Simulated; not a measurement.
# GaTe3W: one candidate of a structure search, part 2 of 3

Where does this trial cell of GaTe3W go when cell and atoms are let free?

DFT PBE, scalar-relativistic, plane waves, PAW. The steps go on from the part before.

## (4) Full relaxation

The end of the coarse run is made exact in the group found at a tolerance of 0.06 Å and reduced to its primitive cell.

input.yaml reads:

```yaml
crystal:
  lattice:
    - [5.1700027585, 0.0, 0.0]
    - [0.0, 5.1700027585, 0.0]
    - [0.0, 0.0, 5.1700027585]
  atoms:
    - { symbol: Ga, position: [0.5, 0.5, 0.5] }
    - { symbol: Te, position: [0.5, 0.5, 0.0] }
    - { symbol: Te, position: [0.0, 0.5, 0.5] }
    - { symbol: Te, position: [0.5, 0.0, 0.5] }
    - { symbol: W, position: [0.0, 0.0, 0.0] }
basis:
  ecutwfc: 420
kpoints:
  mp_grid: { grid: [8, 8, 8] }
hamiltonian:
  xc: pbe
scf:
  occupations: { method: gaussian, width: 0.1 }
output:
  forces: true
  stress: true
  eigenvalues: true
  write_density: true
  write_potential: true
  elf: true
  volumetric_format: npy
relax:
  adjacent_minimum: "off"
  f_tol: 0.01
  max_steps: 80
  cell: { stress_tol: 0.05 }
```

The run is started by

```sh
> dft run input.yaml --threads 1 --pin off --max-ram 2560MiB --backend cpu --events-out ev --progress --plain --runs-dir out
```

Standard output:

```text
Warning: RAYON_NUM_THREADS=1 ignored (pool sized by the plan → 1); use --threads N
Engine: dft, aarch64-unknown-linux-gnu
Pseudopotentials: kind: paw
Pseudopotential: Ga, paw, valence charge 13, recommended cutoff 420 eV (normal), Ga.paw
Pseudopotential: Te, paw, valence charge 16, recommended cutoff 420 eV (normal), Te.paw
Pseudopotential: W, paw, valence charge 14, recommended cutoff 420 eV (normal), W.paw
Functional definition: PBE
  parameter kappa = 0.804
  parameter beta = 0.06672455060314922
  exchange = pbe_x(kappa = kappa, mu = beta*pi^2/3)
  correlation = pbe_c(beta = beta)
Crystal: 5 atoms, lattice volume = 138.189 Å³
Basis set: ecut = 420 eV, 2721 PW (Γ), exchange–correlation on 72×72×72 points (8 copies of the dense FFT grid, shifted against one another)
Bands: 45, of which v1, the nominal top of the filled ones, is band 38 counted from 1 (37 counted from 0)
Symmetry: 48 space group operations
Space group: Pm-3m (ITA 221), of the structure as read, at distance tolerance 5.2e-5 Å
k-points: 35 of 512
Non-local potential: Ga, projectors of the file, l = 0: 2, l = 1: 2, l = 2: 3, l = 3: 1
Non-local potential: Te, projectors of the file, l = 0: 2, l = 1: 2, l = 2: 2, l = 3: 2
Non-local potential: W, projectors of the file, l = 0: 3, l = 1: 2, l = 2: 2, l = 3: 1
PAW form: soft (Blöchl's): semilocal exchange-correlation on the pseudo side does not see the compensation charge
PAW one-centre angular grid: Ga, 590 points (default); XC on 64 Gauss nodes
PAW one-centre angular grid: Te, 590 points (default); XC on 64 Gauss nodes
PAW one-centre angular grid: W, 590 points (default); XC on 64 Gauss nodes
Initial density: superposition of atomic densities (neutral atoms: chi_scale 0, normalization atom), corrected by the library's trained network
Initial wavefunctions: pseudopotential atomic-orbital guess
Functional: x = pbe(κ = 0.804, μ = 0.2195149727645171), c = pbe(β = 0.06672455060314922)
SCF iter   1: F=—  HF=-35100.280818 eV  |F-HF|=—  |Δ(HF+E_count)|=         —  Δρ=1.46e-2  dr2=1.03e0  ethr=1.77e-3  ⟨swp⟩=7.3  Hψ=6628  notcnv=0
preconditioner: auto → Kerker (q_TF=auto, 2.464 Å⁻¹)  [metal: Δε(μ)=0.006 eV  Ē_g=9.429 eV  σ=0.100 eV  W_gap=0.04  n_scr=32 (ndim 8)  ℏωp=19.2 eV  f_vac=0.000  D(μ)=9.23/eV (n_scr^D=92)]
SCF iter   2: F=—  HF=-35100.226762 eV  |F-HF|=—  |Δ(HF+E_count)|=   5.41e-2  Δρ=8.22e-3  dr2=3.28e-1  ethr=1.37e-3  ⟨swp⟩=1.0  Hψ=1856  notcnv=0
SCF iter   3: F=—  HF=-35100.206315 eV  |F-HF|=—  |Δ(HF+E_count)|=   2.04e-2  Δρ=1.86e-3  dr2=1.23e-2  ethr=4.38e-4  ⟨swp⟩=1.5  Hψ=1548  notcnv=0  defer=3
SCF iter   4: F=—  HF=-35100.206157 eV  |F-HF|=—  |Δ(HF+E_count)|=   1.57e-4  Δρ=5.96e-4  dr2=2.86e-4  ethr=1.64e-5  ⟨swp⟩=2.0  Hψ=1949  notcnv=0  defer=3
SCF iter   5: F=—  HF=-35100.206078 eV  |F-HF|=—  |Δ(HF+E_count)|=   7.96e-5  Δρ=4.27e-4  dr2=8.97e-4  ethr=3.81e-7  ⟨swp⟩=2.0  Hψ=2193  notcnv=0  defer=3
SCF iter   6: F=—  HF=-35100.206033 eV  |F-HF|=—  |Δ(HF+E_count)|=   4.49e-5  Δρ=1.01e-4  dr2=3.91e-5  ethr=3.81e-7  ⟨swp⟩=2.0  Hψ=1815  notcnv=0  defer=3
SCF iter   7: F=—  HF=-35100.205923 eV  |F-HF|=—  |Δ(HF+E_count)|=   1.10e-4  Δρ=2.54e-5  dr2=2.31e-6  ethr=5.21e-8  ⟨swp⟩=1.1  Hψ=1532  notcnv=0  defer=7
SCF iter   8: F=-35100.205923 eV  HF=-35100.205923 eV  |F-HF|=1.56e-8  |Δ(HF+E_count)|=   2.43e-7  Δρ=5.36e-6  dr2=8.09e-8  ethr=1.33e-10  ⟨swp⟩=13.7  Hψ=11235  notcnv=0
SCF 1 converged in 8 iterations: F = -35100.205923 eV  dr2 = 8.09e-8
relax step   1: F+E_penalty+E_count = -35100.20592334 eV  Δ(F+E_penalty+E_count) = +0.000e0 eV  max|allowed force component| = 2.850e-29 eV/Å  Δτ_max = 0.0000 Å  P = -0.310 GPa  Ω = 138.189 Å³  (8 SCF iters, dr2 threshold 1.00e-7 eV, accepted)
Crystal: 5 atoms, lattice volume = 137.227 Å³
Initial density: handed on by an earlier stage of this run
Initial wavefunctions: those handed on with the density
iter 1 solved again at ethr=2.98e-7 eV; its pass at ethr=3.10e-3 eV (dr2=2.24e-4 eV) is discarded
SCF iter   1: F=—  HF=-35100.206987 eV  |F-HF|=—  |Δ(HF+E_count)|=         —  Δρ=2.33e-4  dr2=1.75e-4  ethr=2.98e-7  ⟨swp⟩=3.0  Hψ=7248  notcnv=0
preconditioner: auto → Kerker (q_TF=auto, 2.467 Å⁻¹)  [metal: Δε(μ)=0.007 eV  Ē_g=9.324 eV  σ=0.100 eV  W_gap=0.04  n_scr=32 (ndim 8)  ℏωp=19.3 eV  f_vac=0.000  D(μ)=9.82/eV (n_scr^D=92)]
SCF iter   2: F=—  HF=-35100.206859 eV  |F-HF|=—  |Δ(HF+E_count)|=   1.27e-4  Δρ=1.45e-4  dr2=5.90e-5  ethr=2.34e-7  ⟨swp⟩=1.0  Hψ=1575  notcnv=0
SCF iter   3: F=—  HF=-35100.206851 eV  |F-HF|=—  |Δ(HF+E_count)|=   7.97e-6  Δρ=6.10e-5  dr2=6.78e-6  ethr=7.87e-8  ⟨swp⟩=2.0  Hψ=2108  notcnv=0
SCF iter   4: F=—  HF=-35100.206847 eV  |F-HF|=—  |Δ(HF+E_count)|=   4.10e-6  Δρ=1.80e-5  dr2=9.05e-7  ethr=9.04e-9  ⟨swp⟩=2.0  Hψ=2190  notcnv=0
iter 5 did not close the SCF: its close was put off for the readings that it lacked (scf_convergence_deferred on its scf_iter line)
SCF iter   5: F=-35100.206847 eV  HF=-35100.206847 eV  |F-HF|=1.62e-8  |Δ(HF+E_count)|=   5.05e-8  Δρ=4.59e-6  dr2=3.25e-8  ethr=1.21e-9  ⟨swp⟩=2.0  Hψ=2219  notcnv=0
SCF iter   6: F=-35100.206847 eV  HF=-35100.206847 eV  |F-HF|=1.38e-10  |Δ(HF+E_count)|=   2.23e-9  Δρ=1.61e-6  dr2=4.78e-9  ethr=4.33e-11  ⟨swp⟩=6.9  Hψ=10148  notcnv=0
SCF 2 converged in 6 iterations: F = -35100.206847 eV  dr2 = 4.78e-9
relax step   2: F+E_penalty+E_count = -35100.20684732 eV  Δ(F+E_penalty+E_count) = -9.240e-4 eV  max|allowed force component| = 9.782e-30 eV/Å  Δτ_max = 0.0000 Å  P = +0.070 GPa  Ω = 137.227 Å³  energy of the carried Pulay correction = +1.975e-4 eV  (6 SCF iters, dr2 threshold 2.40e-7 eV, accepted)
Crystal: 5 atoms, lattice volume = 137.404 Å³
iter 1 solved again at ethr=9.59e-9 eV; its pass at ethr=3.10e-3 eV (dr2=7.19e-6 eV) is discarded
SCF iter   1: F=—  HF=-35100.206960 eV  |F-HF|=—  |Δ(HF+E_count)|=         —  Δρ=4.34e-5  dr2=5.98e-6  ethr=9.59e-9  ⟨swp⟩=3.0  Hψ=7538  notcnv=0
preconditioner: auto → Kerker (q_TF=auto, 2.466 Å⁻¹)  [metal: Δε(μ)=0.007 eV  Ē_g=9.314 eV  σ=0.100 eV  W_gap=0.04  n_scr=32 (ndim 8)  ℏωp=19.3 eV  f_vac=0.000  D(μ)=9.84/eV (n_scr^D=92)]
SCF iter   2: F=—  HF=-35100.206850 eV  |F-HF|=—  |Δ(HF+E_count)|=   1.10e-4  Δρ=2.72e-5  dr2=2.07e-6  ethr=7.97e-9  ⟨swp⟩=1.1  Hψ=1578  notcnv=0
SCF iter   3: F=—  HF=-35100.206849 eV  |F-HF|=—  |Δ(HF+E_count)|=   2.87e-7  Δρ=1.07e-5  dr2=2.03e-7  ethr=2.76e-9  ⟨swp⟩=2.0  Hψ=2125  notcnv=0
SCF iter   4: F=—  HF=-35100.206849 eV  |F-HF|=—  |Δ(HF+E_count)|=   1.24e-7  Δρ=3.22e-6  dr2=2.82e-8  ethr=2.70e-10  ⟨swp⟩=2.0  Hψ=2187  notcnv=0
iter 5 did not close the SCF: its close was put off for the readings that it lacked (scf_convergence_deferred on its scf_iter line)
SCF iter   5: F=-35100.206849 eV  HF=-35100.206849 eV  |F-HF|=1.46e-10  |Δ(HF+E_count)|=  8.22e-10  Δρ=6.80e-7  dr2=7.45e-10  ethr=3.76e-11  ⟨swp⟩=2.0  Hψ=2228  notcnv=0
SCF iter   6: F=-35100.206849 eV  HF=-35100.206849 eV  |F-HF|=7.28e-12  |Δ(HF+E_count)|=  2.18e-11  Δρ=2.64e-7  dr2=1.35e-10  ethr=1.00e-12  ⟨swp⟩=5.5  Hψ=8878  notcnv=0
SCF 3 converged in 6 iterations: F = -35100.206849 eV  dr2 = 1.35e-10
relax step   3: F+E_penalty+E_count = -35100.20684920 eV  Δ(F+E_penalty+E_count) = -1.879e-6 eV  max|allowed force component| = 1.352e-29 eV/Å  Δτ_max = 0.0000 Å  P = -0.001 GPa  Ω = 137.404 Å³  energy of the carried Pulay correction = +1.611e-4 eV  (6 SCF iters, dr2 threshold 1.23e-8 eV, accepted)
Initial wavefunctions: pseudopotential atomic-orbital guess (no wavefunctions were taken with the density)
iter 1 solved again at ethr=2.74e-7 eV; its pass at ethr=3.10e-3 eV (dr2=2.05e-4 eV) is discarded
SCF iter   1: F=—  HF=-35100.206804 eV  |F-HF|=—  |Δ(HF+E_count)|=         —  Δρ=6.58e-6  dr2=1.09e-8  ethr=2.74e-7  ⟨swp⟩=3.3  Hψ=10371  notcnv=0
eigensolver tolerance schedule: the retry pair's looser diagonalisation over-reported the residual by 18805.34 of it (diagonalisation noise at an unbounded share of the residual, at the tolerance the schedule requests for it); recorded, not acted on — ethr = c·dr2/N_el stays at c = 1.0e-1
preconditioner: auto → Kerker (q_TF=auto, 2.466 Å⁻¹)  [metal: Δε(μ)=0.007 eV  Ē_g=9.315 eV  σ=0.100 eV  W_gap=0.04  n_scr=32 (ndim 8)  ℏωp=19.3 eV  f_vac=0.000  D(μ)=9.84/eV (n_scr^D=92)]
SCF iter   2: F=—  HF=-35100.206692 eV  |F-HF|=—  |Δ(HF+E_count)|=   1.12e-4  Δρ=4.49e-6  dr2=1.06e-8  ethr=1.45e-11  ⟨swp⟩=3.8  Hψ=3965  notcnv=0
SCF iter   3: F=—  HF=-35100.206692 eV  |F-HF|=—  |Δ(HF+E_count)|=   2.87e-9  Δρ=1.26e-6  dr2=7.74e-10  ethr=1.41e-11  ⟨swp⟩=2.0  Hψ=1988  notcnv=0
SCF iter   4: F=—  HF=-35100.206692 eV  |F-HF|=—  |Δ(HF+E_count)|=  4.80e-10  Δρ=3.31e-7  dr2=1.62e-10  ethr=1.03e-12  ⟨swp⟩=2.0  Hψ=2227  notcnv=0
iter 5 did not close the SCF: its close was put off for the readings that it lacked (scf_convergence_deferred on its scf_iter line)
SCF iter   5: F=-35100.206692 eV  HF=-35100.206692 eV  |F-HF|=2.18e-11  |Δ(HF+E_count)|=    0.00e0  Δρ=1.10e-7  dr2=2.75e-11  ethr=1.00e-12  ⟨swp⟩=2.0  Hψ=1729  notcnv=0
iter 6 did not close the SCF: its close was put off for the readings that it lacked (scf_convergence_deferred on its scf_iter line)
SCF iter   6: F=-35100.206692 eV  HF=-35100.206692 eV  |F-HF|=2.91e-11  |Δ(HF+E_count)|=  7.28e-12  Δρ=2.96e-8  dr2=2.07e-12  ethr=1.00e-12  ⟨swp⟩=1.0  Hψ=1575  notcnv=0
iter 7 did not close the SCF: its close was put off for the readings that it lacked (scf_convergence_deferred on its scf_iter line)
SCF iter   7: F=-35100.206692 eV  HF=-35100.206692 eV  |F-HF|=7.28e-12  |Δ(HF+E_count)|=    0.00e0  Δρ=1.13e-8  dr2=2.58e-13  ethr=1.00e-12  ⟨swp⟩=1.0  Hψ=1575  notcnv=0
iter 8 did not close the SCF: its close was put off for the readings that it lacked (scf_convergence_deferred on its scf_iter line)
SCF iter   8: F=-35100.206692 eV  HF=-35100.206692 eV  |F-HF|=7.28e-12  |Δ(HF+E_count)|=  1.46e-11  Δρ=3.43e-9  dr2=1.96e-14  ethr=1.00e-12  ⟨swp⟩=1.0  Hψ=1575  notcnv=0
SCF iter   9: F=-35100.206692 eV  HF=-35100.206692 eV  |F-HF|=1.46e-11  |Δ(HF+E_count)|=  7.28e-12  Δρ=1.03e-9  dr2=2.62e-15  ethr=1.00e-12  ⟨swp⟩=3.5  Hψ=4878  notcnv=0
SCF 4 converged in 9 iterations: F = -35100.206692 eV  dr2 = 2.62e-15
relax step   4: F+E_penalty+E_count = -35100.20669184 eV  Δ(F+E_penalty+E_count) = +1.574e-4 eV  max|allowed force component| = 2.119e-29 eV/Å  Δτ_max = 0.0000 Å  P = -0.001 GPa  Ω = 137.404 Å³  stress off target by 5.32e-4 GPa  SCF on the basis re-selected at this cell (its energy is not comparable with the rows above)  (9 SCF iters)
basis re-selected at this cell: Δ(F+E_penalty+E_count) = +1.574e-4 eV, ΔP = +0.000 GPa vs the last step (what re-selecting the basis moved, of the pressure what is left beyond the Pulay correction that the steps carried, after the strain that the cell walked since its last selection, with what the two solves' SCF thresholds leave and, on support functions, any second-order correction that the steps lacked; it is no measure of the basis error at this ecutwfc). This SCF's stress stands 5.32e-4 GPa from its target on what of the cell is left free (relax.cell.stress_tol is 5.00e-2 GPa) and its largest allowed force component is 2.12e-29 eV/Å (relax.f_tol is 1.00e-2 eV/Å): within both
SCF converged after 9 iterations
Free energy (F): -35100.206692 eV
Harris-Foulkes:  -35100.206692 eV  (|F-HF|=1.46e-11)
Internal energy: -35100.157486 eV  (E = F + TS)
E sigma→0 (E₀):  -35100.182089 eV
Entropy (-TS):   -0.049205 eV (-9.841 meV/atom)
Fermi energy:    10.230279 eV
--- Per-component energies (eV) ---
  E_band       = -995.467066
  E_kinetic    = 1097.753941
  E_local      = -6794.990631  (includes V_loc(G=0)·N_el)
  E_nonlocal   = -501.837939
  E_hartree    = 3738.989916
  E_xc         = -702.496838
  E_vxc        = -600.779510  (∫ρ·V_xc dr)
  E_paw        = -24537.183471  (= ΣΔE_a)
  E_vpaw       = -1673.592084  (= ΣTr[D̂ρ^β])
  E_aug_tail   = -0.000675  (compensation charges beyond the density's cutoff)
  E_ewald      = -7400.391791
  E_smearing   = -0.049205  (= −TS)
  E_closure    = 0.000000  (closes the sum)
  Σ components = -35100.206692   (vs F -35100.206692, Δ=0.00e0)
--- Forces (eV/Å), atoms counted from 1 ---
  atom   1  Ga     0.00000000     0.00000000     0.00000000
  atom   2  Te    -0.00000000    -0.00000000     0.00000000
  atom   3  Te     0.00000000     0.00000000    -0.00000000
  atom   4  Te     0.00000000     0.00000000     0.00000000
  atom   5  W      0.00000000     0.00000000     0.00000000
  max |Σ_I F_I| component: 1.75e-29 eV/Å
--- Stress (GPa, compression-positive) ---
       -0.000532       0.000000       0.000000
        0.000000      -0.000532      -0.000000
        0.000000      -0.000000      -0.000532
  P = ⅓ Tr σ = -0.0005 GPa (-0.005 kbar)
--- Band table (eV; the first three rows and the last of 35) ---
  k-point 0: bands = ["-64.4253", "-28.5570", "-28.5570", "-28.5570", "-26.7405", "-26.7274", "-26.7274", "-26.7211", "-26.7211", "-26.7211", "-26.7029", "-26.7029", "-26.7004", "-26.7004", "-26.7004", "-26.6939", "-26.6939", "-26.6939", "-26.6933", "-5.0058", "-5.0058", "-4.8084", "-4.8084", "-4.8084", "-3.1645", "0.2378", "0.2378", "4.7941", "4.7941", "4.7941", "6.7395", "9.3399", "9.3399", "9.3399", "9.7059", "9.7059", "9.7059", "9.8872", "9.8872", "9.9253", "9.9253", "9.9253", "10.4570", "15.4180", "15.4180"]
  k-point 1: bands = ["-64.4253", "-28.5570", "-28.5570", "-28.5570", "-26.7399", "-26.7277", "-26.7274", "-26.7211", "-26.7203", "-26.7203", "-26.7029", "-26.7026", "-26.7012", "-26.7012", "-26.7004", "-26.6939", "-26.6939", "-26.6939", "-26.6936", "-5.0057", "-5.0007", "-4.8092", "-4.8092", "-4.8084", "-3.0995", "0.0359", "0.2468", "4.7725", "4.8404", "4.8404", "7.1831", "8.8696", "8.9126", "9.0277", "9.0277", "9.5633", "9.5633", "9.9347", "9.9428", "10.2890", "10.2890", "10.3744", "11.3414", "15.3748", "15.7322"]
  k-point 2: bands = ["-64.4253", "-28.5571", "-28.5570", "-28.5570", "-26.7386", "-26.7285", "-26.7274", "-26.7210", "-26.7181", "-26.7181", "-26.7034", "-26.7034", "-26.7029", "-26.7017", "-26.7004", "-26.6945", "-26.6939", "-26.6938", "-26.6938", "-5.0054", "-4.9887", "-4.8113", "-4.8113", "-4.8084", "-2.9116", "-0.4511", "0.2689", "4.8363", "4.9616", "4.9616", "7.7306", "8.3223", "8.5458", "8.5889", "8.5889", "9.2728", "9.2728", "9.9577", "10.0779", "10.8530", "10.8530", "10.9525", "12.4689", "15.0671", "15.2708"]
  k-point 34: bands = ["-64.4253", "-28.5572", "-28.5572", "-28.5572", "-26.7316", "-26.7316", "-26.7316", "-26.7122", "-26.7122", "-26.7122", "-26.7111", "-26.7111", "-26.7111", "-26.6974", "-26.6961", "-26.6961", "-26.6961", "-26.6924", "-26.6924", "-4.9442", "-4.9442", "-4.8203", "-4.8203", "-4.8203", "-1.0410", "-1.0410", "-1.0410", "0.9175", "6.0419", "6.0419", "6.0419", "8.6632", "10.2476", "10.2476", "10.2476", "10.2702", "10.2702", "10.3186", "10.3186", "11.2788", "11.2788", "11.2788", "13.3074", "13.3074", "13.3074"]
--- Relaxed structure (3 steps of the walk, 3 accepted, 1 SCFs on fresh bases) ---
  F+E_penalty+E_count = -35100.20669184 eV   max|allowed force component| = 2.119e-29 eV/Å   (the final SCF, on the basis selected at the relaxed cell)
  cell:  # Å, volume = 137.4039 Å³
    - [5.160198055018654, 2.5679065925163143e-34, 3.851859888774472e-34]
    - [3.209883240645393e-34, 5.160198055018654, 2.246918268451775e-34]
    - [3.851859888774472e-34, 2.246918268451775e-34, 5.160198055018654]
  atoms:
    - { symbol: Ga, position: [0.5, 0.5, 0.5] }
    - { symbol: Te, position: [0.5, 0.5, -6.402689218088984e-37] }
    - { symbol: Te, position: [2.793900749744554e-36, 0.5, 0.5] }
    - { symbol: Te, position: [0.5, -1.3581461977464465e-37, 0.5] }
    - { symbol: W, position: [-1.893643841463146e-35, 4.462480364093239e-37, -2.5222715101705843e-37] }
```

It took 59 s on 1 thread of Arm Neoverse V1, shared host; peak memory 0.51 GiB.

Step by step:

```csv
step,energy from step 1 (eV/cell),largest force component (eV/Å),pressure (GPa),volume (Å³)
1,0.0000,0.0000,-0.31,138.19
2,-0.0009,0.0000,0.07,137.23
3,-0.0009,0.0000,0.00,137.40
4,-0.0008,0.0000,0.00,137.40
```

Step 1 is the start. Step 4 repeats the geometry before it on a plane-wave basis chosen anew for that cell, so its energy need not be comparable with the rows above.

|  | before | after | change |
| --- | --- | --- | --- |
| a (Å) | 5.170 | 5.160 | -0.2 % |
| b (Å) | 5.170 | 5.160 | -0.2 % |
| c (Å) | 5.170 | 5.160 | -0.2 % |
| volume (Å³/atom) | 27.64 | 27.48 | -0.6 % |
| shortest distance (Å) | 2.585 | 2.580 | -0.2 % |
| space group (0.01 Å) | Pm-3m | Pm-3m | same |

The run keeps the 48 symmetry operations of the start, so it could not have lowered the symmetry.

Density in a lattice plane of the grid's cell (edges 5.16 and 5.16 Å, at 0.500 of the third edge), which holds Ga and Te.

Values in e/Å³, 12 rows by 12 columns:
```
 0.04  0.05  0.08  0.21  0.65  3.91  8.60  3.91  0.65  0.21  0.08  0.05
 0.09  0.08  0.08  0.14  0.34  0.72  1.11  0.72  0.34  0.14  0.08  0.08
 0.26  0.21  0.14  0.13  0.21  0.37  0.47  0.37  0.21  0.13  0.14  0.21
 1.00  0.65  0.34  0.21  0.24  0.45  0.64  0.45  0.24  0.21  0.34  0.65
 8.58  3.91  0.72  0.37  0.45  2.13  8.49  2.13  0.45  0.37  0.72  3.91
17.56  8.60  1.11  0.47  0.64  8.49 52.22  8.49  0.64  0.47  1.11  8.60
 8.58  3.91  0.72  0.37  0.45  2.13  8.49  2.13  0.45  0.37  0.72  3.91
 1.00  0.65  0.34  0.21  0.24  0.45  0.64  0.45  0.24  0.21  0.34  0.65
 0.26  0.21  0.14  0.13  0.21  0.37  0.47  0.37  0.21  0.13  0.14  0.21
 0.09  0.08  0.08  0.14  0.34  0.72  1.11  0.72  0.34  0.14  0.08  0.08
 0.04  0.05  0.08  0.21  0.65  3.91  8.60  3.91  0.65  0.21  0.08  0.05
 0.03  0.04  0.09  0.26  1.00  8.58 17.56  8.58  1.00  0.26  0.09  0.04
```
Columns run along the first of these edges and rows up along the second, over one cell in 12 and 12 even steps from the bottom left corner. Atoms in the plane (fractional): Ga at (0.50, 0.50), Te at (0.50, 1.00), Te at (0.00, 0.50).

ELF in the same plane.

Ten even steps from ' ' (0.01) to '@' (0.61):
```
    ....==##@@@@##++::      ::++##@@@@##==....  
........::++%%%%%%##++--::--++##%%%%%%++::......
----::....--++%%%%%%%%######%%%%%%%%++--....::--
##**++--::::--++##@@@@@@@@@@@@@@##++--::::--++**
@@@@%%##==--::--++##@@@@@@@@@@##++--::--==##%%@@
%%%%%%%%##++----==++**********++==----++##%%%%%%
**####%%%%%%**++==================++**%%%%%%####
::--++##%%@@%%**====--::..::--====**%%@@%%##++--
    ::++%%@@@@**==--..      ..--==**@@@@%%++::  
**  ..==%%@@@@##==::    ##    ::==##@@@@%%==..  
    ::++%%@@@@**==--..      ..--==**@@@@%%++::  
::--++##%%@@%%**====--::..::--====**%%@@%%##++--
**####%%%%%%**++==================++**%%%%%%####
%%%%%%%%##++----==++**********++==----++##%%%%%%
@@@@%%##==--::--++##@@@@@@@@@@##++--::--==##%%@@
##**++--::::--++##@@@@@@@@@@@@@@##++--::::--++**
----::....--++%%%%%%%%######%%%%%%%%++--....::--
........::++%%%%%%##++--::--++##%%%%%%++::......
    ....==##@@@@##++::      ::++##@@@@##==....  
    ..::==%%@@%%##==..  **  ..==##%%@@%%==::..  
```
Columns run along the first of these edges and rows up along the second, over one cell in 24 and 20 even steps from the bottom left corner. Atoms in the plane (fractional): Ga at (0.50, 0.50), Te at (0.50, 1.00), Te at (0.00, 0.50).

Both are smooth fields of the valence electrons: close to the nuclei they are not physical.

Maxima of ELF outside the ion cores: 0.66 beside Te, off the lines to its neighbours, 1.4 Å from Te; 0.65 on the Te–Ga line, 1.2 Å from Te.

[end of part 2 of 3]
